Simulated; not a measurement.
# Ca2ScC: one candidate structure

Where does Ca2ScC go from the start given, LiRhO2 type (R-3m, No. 166)?


Program: an electronic-structure code. Level of theory: DFT PBE, scalar-relativistic, plane waves, PAW. These are calculated values, not measurements.

1 further run of the same task is left out (set aside as unsound or not needed).

**1. The structure to begin with**

Symmetry: R-3m, No. 166, trigonal system. Conventional cell: a = 3.944 Å, b = 3.944 Å, c = 18.676 Å, α = 90.00°, β = 90.00°, γ = 120.00°. Ca (site symmetry 3m) is surrounded by 3 Sc at 2.76 Å and 3 C at 2.76 Å. Sc (site symmetry -3m) has 6 Ca at 2.76 Å in its first shell of neighbours. C (site symmetry -3m) is surrounded by 6 Ca at 2.76 Å.

Structure file:

```
CELL_PARAMETERS angstrom
1.97207 1.13858 6.22530
-1.97207 1.13858 6.22530
0.00000 -2.27715 6.22530
ATOMIC_POSITIONS crystal
Ca 0.25000 0.25000 0.25000
Ca 0.75000 0.75000 0.75000
Sc 0.50000 0.50000 0.50000
C 0.00000 0.00000 0.00000
```

**2. Quick check of gap, pressure and forces**

Input file input.yaml:

```yaml
crystal:
  lattice:
    - [1.9720709704, 1.1385757055, 6.2253027223]
    - [-1.9720709704, 1.1385757055, 6.2253027223]
    - [0.0, -2.2771514112, 6.2253027223]
  atoms:
    - { symbol: Ca, position: [0.25, 0.25, 0.25] }
    - { symbol: Ca, position: [0.75, 0.75, 0.75] }
    - { symbol: Sc, position: [0.5, 0.5, 0.5] }
    - { symbol: C, position: [0.0, 0.0, 0.0] }
basis:
  ecutwfc: 420
kpoints:
  mp_grid: { grid: [6, 6, 6] }
hamiltonian:
  xc: pbe
scf:
  occupations: { method: gaussian, width: 0.1 }
  lower_state_search: "off"
output:
  forces: true
  stress: true
  eigenvalues: true
```

On the command line:

```sh
> dft run input.yaml --threads 1 --pin off --max-ram 2560MiB --backend cpu --events-out ev --progress --plain --runs-dir out
```

What it wrote, shortened:

```text
[...]
SCF converged after 7 iterations
Free energy (F): -6014.553331 eV
[...]
E sigma→0 (E₀):  -6014.536655 eV
Entropy (-TS):   -0.033354 eV (-8.338 meV/atom)
Fermi energy:    8.429479 eV
[...]
--- Forces (eV/Å), atoms counted from 1 ---
  atom   1  Ca    -0.00000000    -0.00000000     4.14262369
  atom   2  Ca    -0.00000000     0.00000000    -4.14262369
  atom   3  Sc     0.00000000     0.00000000     0.00000000
  atom   4  C      0.00000000     0.00000000    -0.00000000
[...]
--- Stress (GPa, compression-positive) ---
        5.327917       0.000000       0.000000
       -0.000000       5.327917       0.000000
        0.000000       0.000000       0.528554
  P = ⅓ Tr σ = 3.7281 GPa (37.281 kbar)
--- Band table (eV; the first three rows and the last of 32) ---
  k-point 0: bands = ["-41.3750", "-31.8058", "-31.7964", "-20.2295", "-20.0450", "-20.0450", "-12.9570", "-12.9034", "-12.9034", "-12.8430", "-12.8430", "-12.7444", "-0.1748", "5.6089", "6.2600", "8.4270", "8.4272", "8.4272", "8.5137", "8.5137", "8.8503", "8.8503"]
[...]
```

Wall time 2.5 s (1 thread of Intel Xeon 6975P-C (Granite Rapids), shared host); peak memory 0.42 GiB.

Read-out: pressure 3.7 GPa, largest force 4.14 eV/Å, gap on this mesh none (metal). With stress or forces this large, a rough relaxation on a coarse mesh goes ahead of the careful one.

(Part 1 of 3 ends here.)
